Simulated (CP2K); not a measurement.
# C3H8Si (SMILES CC(C)[SiH]) at PM3, part 2 of 2

CP2K 2026.2. Earlier steps stand in the parts before.

**3. The doublet cation, same level**

File run.inp:

```
&GLOBAL
  PROJECT_NAME run
  RUN_TYPE ENERGY
  PRINT_LEVEL MEDIUM
&END GLOBAL
&FORCE_EVAL
  METHOD QS
  &DFT
    CHARGE 1
    MULTIPLICITY 2
    UKS T
    &QS
      METHOD PM3
      EPS_DEFAULT 1.0E-10
      &SE
        &COULOMB
          CUTOFF [angstrom] 50
          RC_RANGE [angstrom] 0
        &END COULOMB
        &EXCHANGE
          CUTOFF [angstrom] 50
          RC_RANGE [angstrom] 0
        &END EXCHANGE
      &END SE
    &END QS
    &POISSON
      PERIODIC NONE
      POISSON_SOLVER ANALYTIC
    &END POISSON
    &SCF
      SCF_GUESS ATOMIC
      EPS_SCF 1.0E-06
      MAX_SCF 80
      &DIAGONALIZATION
        ALGORITHM STANDARD
      &END DIAGONALIZATION
      &MIXING
        METHOD DIRECT_P_MIXING
        ALPHA 0.4
      &END MIXING
    &END SCF
    &PRINT
      &MOMENTS
        PERIODIC F
        REFERENCE COM
        MAX_MOMENT 1
      &END MOMENTS
      &MO ON
        ENERGIES T
        OCCUPATION_NUMBERS T
        NDIGITS 6
        &EACH
          QS_SCF 0
        &END EACH
        ADD_LAST NUMERIC
      &END MO
      &HIRSHFELD OFF
      &END HIRSHFELD
    &END PRINT
  &END DFT
  &SUBSYS
    &CELL
      ABC 13.7 13 13.7
      PERIODIC NONE
    &END CELL
    &COORD
      C     -0.253100     0.907000    -1.062800
      C      0.097600    -0.436300    -0.460200
      C      0.789900    -0.357500     0.904100
      Si    -1.169000    -1.505700     0.467600
      H     -0.840100     0.787500    -1.976500
      H     -0.850600     1.498900    -0.364400
      H      0.640200     1.486400    -1.322400
      H      0.694200    -1.034400    -1.150400
      H      0.750400     0.645900     1.325000
      H      0.284700    -1.010900     1.698600
      H      1.807500    -0.747500     0.908500
      H     -1.874800    -0.288600     1.067000
    &END COORD
    &TOPOLOGY
      &CENTER_COORDINATES
      &END CENTER_COORDINATES
    &END TOPOLOGY
  &END SUBSYS
&END FORCE_EVAL
```

Launch:

```bash
$ OMP_NUM_THREADS=1 cp2k.psmp run.inp > run.out
```

What it wrote:

```text
CP2K| version string:                                       CP2K version 2026.2
 CP2K| Input file name                                                   run.inp

 GLOBAL| Basis set file name                                           BASIS_SET
 GLOBAL| Potential file name                                           POTENTIAL
 GLOBAL| Coordinate file name                                      __STD_INPUT__
 GLOBAL| Method name                                                        CP2K
 GLOBAL| Project name                                                        run
 GLOBAL| Run type                                                         ENERGY
 GLOBAL| FFT library                                                       FFTW3
 GLOBAL| Diagonalization library                                       ScaLAPACK
 GLOBAL| Global print level                                               MEDIUM
 GLOBAL| Total number of message passing processes                             1
 GLOBAL| Number of threads for this process                                    1
 GLOBAL| CPU model name                                                  UNKNOWN

 CELL| Volume [angstrom^3]:                                          2439.970000
 CELL| Vector a [angstrom]:      13.700     0.000     0.000   |a| =    13.700000
 CELL| Vector b [angstrom]:       0.000    13.000     0.000   |b| =    13.000000
 CELL| Vector c [angstrom]:       0.000     0.000    13.700   |c| =    13.700000
 CELL| Angle (b,c), alpha [degree]:                                    90.000000
 CELL| Angle (a,c), beta  [degree]:                                    90.000000
 CELL| Angle (a,b), gamma [degree]:                                    90.000000
 CELL| Numerically orthorhombic:                                             YES
 CELL| Periodicity                                                          NONE

 GENERATE|  Preliminary Number of Bonds generated:                             0
 GENERATE|  Achieved consistency in connectivity generation.

                                   2008 - 2015

 SEMIEMPIRICAL|                             Coulomb Integral cutoff/taper values
 SEMIEMPIRICAL| Cutoff [a.u.]                                             94.486
 SEMIEMPIRICAL| Taper  [a.u.]                                             94.486
 SEMIEMPIRICAL| Range  [a.u.]                                              0.000

 SEMIEMPIRICAL|                            Exchange Integral cutoff/taper values
 SEMIEMPIRICAL| Cutoff [a.u.]                                             94.486
 SEMIEMPIRICAL| Taper  [a.u.]                                             94.486
 SEMIEMPIRICAL| Range  [a.u.]                                              0.000

 ATOMIC KIND INFORMATION

  1. Atomic kind: C                                     Number of atoms:       3

     Orbital Basis Set                                             Carbon_STO-6G

       Number of orbital shell sets:                                           2
       Number of orbital shells:                                               2
       Number of primitive Cartesian functions:                               12
       Number of Cartesian basis functions:                                    4
       Number of spherical basis functions:                                    4
       Norm type:                                                              2

     AE Potential information for                                         Carbon
       Gaussian exponent of the core charge distribution:               3.373250
       Electronic configuration (s p d ...):                       2   2   0   0

  2. Atomic kind: Si                                    Number of atoms:       1

     Orbital Basis Set                                            Silicon_STO-6G

       Number of orbital shell sets:                                           2
       Number of orbital shells:                                               2
       Number of primitive Cartesian functions:                               12
       Number of Cartesian basis functions:                                    4
       Number of spherical basis functions:                                    4
       Norm type:                                                              2

     AE Potential information for                                        Silicon
       Gaussian exponent of the core charge distribution:               1.623245
       Electronic configuration (s p d ...):                       2   2   0   0

  3. Atomic kind: H                                     Number of atoms:       8

     Orbital Basis Set                                           Hydrogen_STO-6G

       Number of orbital shell sets:                                           1
       Number of orbital shells:                                               1
       Number of primitive Cartesian functions:                                6
       Number of Cartesian basis functions:                                    1
       Number of spherical basis functions:                                    1
       Norm type:                                                              2

     AE Potential information for                                       Hydrogen
       Gaussian exponent of the core charge distribution:              12.500000
       Electronic configuration (s p d ...):                       1   0   0   0

 MOLECULE KIND INFORMATION

 All atoms are their own molecule, skipping detailed information

 TOTAL NUMBERS AND MAXIMUM NUMBERS

  Total number of            - Atomic kinds:                                   3
                             - Atoms:                                         12
                             - Shell sets:                                    16
                             - Shells:                                        16
                             - Primitive Cartesian functions:                 96
                             - Cartesian basis functions:                     24
                             - Spherical basis functions:                     24

  Maximum angular momentum of the orbital basis functions:                     1

 MODULE QUICKSTEP: ATOMIC COORDINATES IN ANGSTROM

   Atom Kind Element         X             Y             Z       Z(eff)     Mass
      1    1 C     6      6.630550      7.410400      5.926150   4.0000  12.0107
      2    1 C     6      6.981250      6.067100      6.528750   4.0000  12.0107
      3    1 C     6      7.673550      6.145900      7.893050   4.0000  12.0107
      4    2 Si   14      5.714650      4.997700      7.456550   4.0000  28.0855
      5    3 H     1      6.043550      7.290900      5.012450   1.0000   1.0079
      6    3 H     1      6.033050      8.002300      6.624550   1.0000   1.0079
      7    3 H     1      7.523850      7.989800      5.666550   1.0000   1.0079
      8    3 H     1      7.577850      5.469000      5.838550   1.0000   1.0079
      9    3 H     1      7.634050      7.149300      8.313950   1.0000   1.0079
     10    3 H     1      7.168350      5.492500      8.687550   1.0000   1.0079
     11    3 H     1      8.691150      5.755900      7.897450   1.0000   1.0079
     12    3 H     1      5.008850      6.214800      8.055950   1.0000   1.0079

 SCF PARAMETERS         Density guess:                                    ATOMIC
                        --------------------------------------------------------
                        max_scf:                                              80
                        max_scf_history:                                       0
                        max_diis:                                              4
                        --------------------------------------------------------
                        eps_scf:                                        1.00E-06
                        eps_scf_history:                                0.00E+00
                        eps_diis:                                       1.00E-01
                        eps_eigval:                                     1.00E-05
                        --------------------------------------------------------
                        level_shift [a.u.]:                             0.000000
                        --------------------------------------------------------
                        Mixing method:                           DIRECT_P_MIXING
                        --------------------------------------------------------
                        No outer SCF

 PW_GRID| Information for grid number                                          1
 PW_GRID| Cutoff [a.u.]                                                      1.0
 PW_GRID| spherical cutoff:                                                   NO
 PW_GRID|   Bounds   1             -6       5                Points:          12
 PW_GRID|   Bounds   2             -6       5                Points:          12
 PW_GRID|   Bounds   3             -6       5                Points:          12
 PW_GRID| Volume element (a.u.^3)   9.529         Volume (a.u.^3)     16465.7339
 PW_GRID| Grid span                                                    FULLSPACE

 POISSON| Solver                                                        ANALYTIC
 POISSON| Periodicity                                                       NONE

 Extrapolation method: initial_guess

 Spin 1

 Number of electrons:                                                         12
 Number of occupied orbitals:                                                 12
 Number of molecular orbitals:                                                12

 Spin 2

 Number of electrons:                                                         11
 Number of occupied orbitals:                                                 11
 Number of molecular orbitals:                                                11

 Number of orbital functions:                                                 24
 Number of independent orbital functions:                                     24

 SCF WAVEFUNCTION OPTIMIZATION

  Step     Update method      Time    Convergence         Total energy    Change
  ------------------------------------------------------------------------------
     1 P_Mix/Diag. 0.40E+00    0.0     0.46823381       -13.2178919811 -1.32E+01
     2 P_Mix/Diag. 0.40E+00    0.0     0.24982470       -15.3598728118 -2.14E+00
     3 P_Mix/Diag. 0.40E+00    0.0     0.14135886       -16.9763678162 -1.62E+00
     4 P_Mix/Diag. 0.40E+00    0.0     0.08578693       -18.0705911789 -1.09E+00
     5 DIIS/Diag.  0.54E-02    0.0     0.11230565       -18.7733988695 -7.03E-01
     6 P_Mix/Diag. 0.40E+00    0.0     0.00574870       -19.8980818898 -1.12E+00
     7 DIIS/Diag.  0.48E-03    0.0     0.00358344       -19.8981207072 -3.88E-05
     8 DIIS/Diag.  0.12E-02    0.0     0.00151244       -19.8982023791 -8.17E-05
     9 DIIS/Diag.  0.12E-02    0.0     0.00242145       -19.8981835436  1.88E-05
    10 DIIS/Diag.  0.11E-02    0.0     0.00159854       -19.8982103507 -2.68E-05
    11 DIIS/Diag.  0.12E-02    0.0     0.01234385       -19.8981926625  1.77E-05
    12 DIIS/Diag.  0.23E-03    0.0     0.00292296       -19.8982675828 -7.49E-05
    13 DIIS/Diag.  0.10E-03    0.0     0.00114718       -19.8982702959 -2.71E-06
    14 DIIS/Diag.  0.24E-04    0.0     0.00016167       -19.8982706418 -3.46E-07
    15 DIIS/Diag.  0.81E-05    0.0     0.00009515       -19.8982706712 -2.94E-08
    16 DIIS/Diag.  0.35E-05    0.0     0.00002689       -19.8982706784 -7.25E-09
    17 DIIS/Diag.  0.28E-05    0.0     0.00003404       -19.8982706793 -8.69E-10
    18 DIIS/Diag.  0.16E-05    0.0     0.00000918       -19.8982706798 -5.48E-10
    19 DIIS/Diag.  0.88E-06    0.0     0.00000413       -19.8982706799 -1.04E-10
    20 DIIS/Diag.  0.71E-06    0.0     0.00000681       -19.8982706800 -3.78E-11
    21 DIIS/Diag.  0.48E-06    0.0     0.00000310       -19.8982706800 -4.48E-11
    22 DIIS/Diag.  0.42E-06    0.0     0.00000395       -19.8982706800 -8.26E-12
    23 DIIS/Diag.  0.20E-06    0.0     0.00000111       -19.8982706800 -1.00E-11
    24 DIIS/Diag.  0.15E-06    0.0     0.00000065       -19.8982706800 -1.63E-12

  *** SCF run converged in    24 steps ***

  Core-core repulsion energy [eV]:                           1460.09649154114572
  Core Hamiltonian energy [eV]:                              -774.66001241717436
  Two-electron integral energy [eV]:                        -2453.79192136087840
  Electronic energy [eV]:                                   -2001.55597309761333

  Total energy [eV]:                                         -541.45948155646761

  Atomic reference energy [eV]:                               551.07109248570373
  Heat of formation [kcal/mol]:                               221.64903113646315

 MO| ALPHA EIGENVALUES AND OCCUPATION NUMBERS
 MO|
 MO|  Index      Eigenvalue [a.u.]        Eigenvalue [eV]             Occupation
 MO|      1              -1.514873             -41.221778               1.000000
 MO|      2              -1.184410             -32.229424               1.000000
 MO|      3              -0.930727             -25.326377               1.000000
 MO|      4              -0.788802             -21.464396               1.000000
 MO|      5              -0.747157             -20.331184               1.000000
 MO|      6              -0.698689             -19.012301               1.000000
 MO|      7              -0.657122             -17.881212               1.000000
 MO|      8              -0.634359             -17.261783               1.000000
 MO|      9              -0.632553             -17.212643               1.000000
 MO|     10              -0.607073             -16.519289               1.000000
 MO|     11              -0.551630             -15.010616               1.000000
 MO|     12              -0.516508             -14.054905               1.000000
 MO| Sum:                                                              12.000000
 MO| E(Fermi):           -0.516508 a.u.        -14.054905 eV

 MO| BETA EIGENVALUES AND OCCUPATION NUMBERS
 MO|
 MO|  Index      Eigenvalue [a.u.]        Eigenvalue [eV]             Occupation
 MO|      1              -1.513024             -41.171487               1.000000
 MO|      2              -1.183501             -32.204692               1.000000
 MO|      3              -0.928212             -25.257930               1.000000
 MO|      4              -0.784814             -21.355866               1.000000
 MO|      5              -0.742837             -20.213624               1.000000
 MO|      6              -0.697409             -18.977454               1.000000
 MO|      7              -0.655126             -17.826898               1.000000
 MO|      8              -0.633028             -17.225571               1.000000
 MO|      9              -0.617094             -16.791971               1.000000
 MO|     10              -0.604806             -16.457597               1.000000
 MO|     11              -0.537141             -14.616355               1.000000
 MO| Sum:                                                              11.000000
 MO| E(Fermi):           -0.537141 a.u.        -14.616355 eV

 POPULATION ANALYSIS

 # Atom  Element  Kind  Atomic population (alpha,beta)   Net charge  Spin moment
      1     C        1           2.040490     2.029876    -0.070366     0.010615
      2     C        1           2.170358     2.113683    -0.284041     0.056675
      3     C        1           2.026126     2.033069    -0.059195    -0.006943
      4     Si       2           1.902010     1.058832     1.039158     0.843178
      5     H        3           0.470452     0.470364     0.059183     0.000088
      6     H        3           0.475680     0.475778     0.048542    -0.000098
      7     H        3           0.468425     0.457005     0.074570     0.011421
      8     H        3           0.445039     0.449839     0.105122    -0.004799
      9     H        3           0.453933     0.454376     0.091691    -0.000442
     10     H        3           0.485828     0.494436     0.019736    -0.008608
     11     H        3           0.456725     0.455488     0.087787     0.001237
     12     H        3           0.604932     0.507255    -0.112187     0.097677
 # Total charge and spin        12.000000    11.000000     1.000000

 SE_DIPOLE| Dipole type                                             non-periodic
 SE_DIPOLE| Moment [a.u.]           0.61904487       1.38626439      -0.81227400
 SE_DIPOLE| Moment [Debye]          1.57345497       3.52353230      -2.06459437
 SE_DIPOLE| Derivative [a.u.]       0.00000000       0.00000000       0.00000000

 ENERGY| Total FORCE_EVAL ( QS ) energy [hartree]            -19.898270680048810

 MEMORY| Estimated peak process memory [MiB]                                 138

 -------------------------------------------------------------------------------
 ----                             MULTIGRID INFO                            ----
 -------------------------------------------------------------------------------
 total grid count     :           930              cutoff [a.u.]            1.00

 -------------------------------------------------------------------------------
 -                                                                             -
 -                                T I M I N G                                  -
 -                                                                             -
 -------------------------------------------------------------------------------
 SUBROUTINE                       CALLS  ASD         SELF TIME        TOTAL TIME
                                MAXIMUM       AVERAGE  MAXIMUM  AVERAGE  MAXIMUM
 CP2K                                 1  1.0    0.003    0.003    0.066    0.066
 qs_energies                          1  2.0    0.000    0.000    0.059    0.059
 scf_env_do_scf                       1  3.0    0.000    0.000    0.058    0.058
 scf_env_do_scf_inner_loop           24  4.0    0.001    0.001    0.058    0.058
 qs_scf_new_mos                      24  5.0    0.000    0.000    0.039    0.039
 calculate_dm_sparse                 48  6.0    0.000    0.000    0.022    0.022
 cp_dbcsr_plus_fm_fm_t               48  7.0    0.000    0.000    0.021    0.021
 dbcsr_multiply_generic              48  8.0    0.001    0.001    0.017    0.017
 qs_ks_update_qs_env                 24  5.0    0.000    0.000    0.015    0.015
 rebuild_ks_matrix                   24  6.0    0.000    0.000    0.014    0.014
 build_se_fock_matrix                24  7.0    0.000    0.000    0.013    0.013
 build_fock_matrix_coulomb           24  8.0    0.003    0.003    0.010    0.010
 make_m2s                            96  9.0    0.001    0.001    0.007    0.007
 copy_dbcsr_to_fm                    48  6.0    0.000    0.000    0.006    0.006
 qs_diis_b_step                      23  6.0    0.000    0.000    0.006    0.006
 -------------------------------------------------------------------------------

 -------------------------------------------------------------------------------
```

Wall time 0.3 s (1 thread of Arm Neoverse V1, shared host).

**4. Summary of results**

The summary covers parts 1 to 2.

At PM3:

```
                                          quantity           value
                      singlet C3H8Si: total energy    -20.19024 Eh
                     singlet C3H8Si: dipole moment          2.31 D
                       singlet C3H8Si: HOMO energy        -8.07 eV
                 singlet C3H8Si: heat of formation   38.4 kcal/mol
                      doublet cation: total energy    -19.89827 Eh
doublet cation: HOMO energy (highest over α and β)       -14.05 eV
                 doublet cation: heat of formation  221.6 kcal/mol
vertical ionisation energy (to the doublet cation)        7.945 eV
```

What this shows: Removing an electron at fixed nuclei costs 7.95 eV (767 kJ/mol).
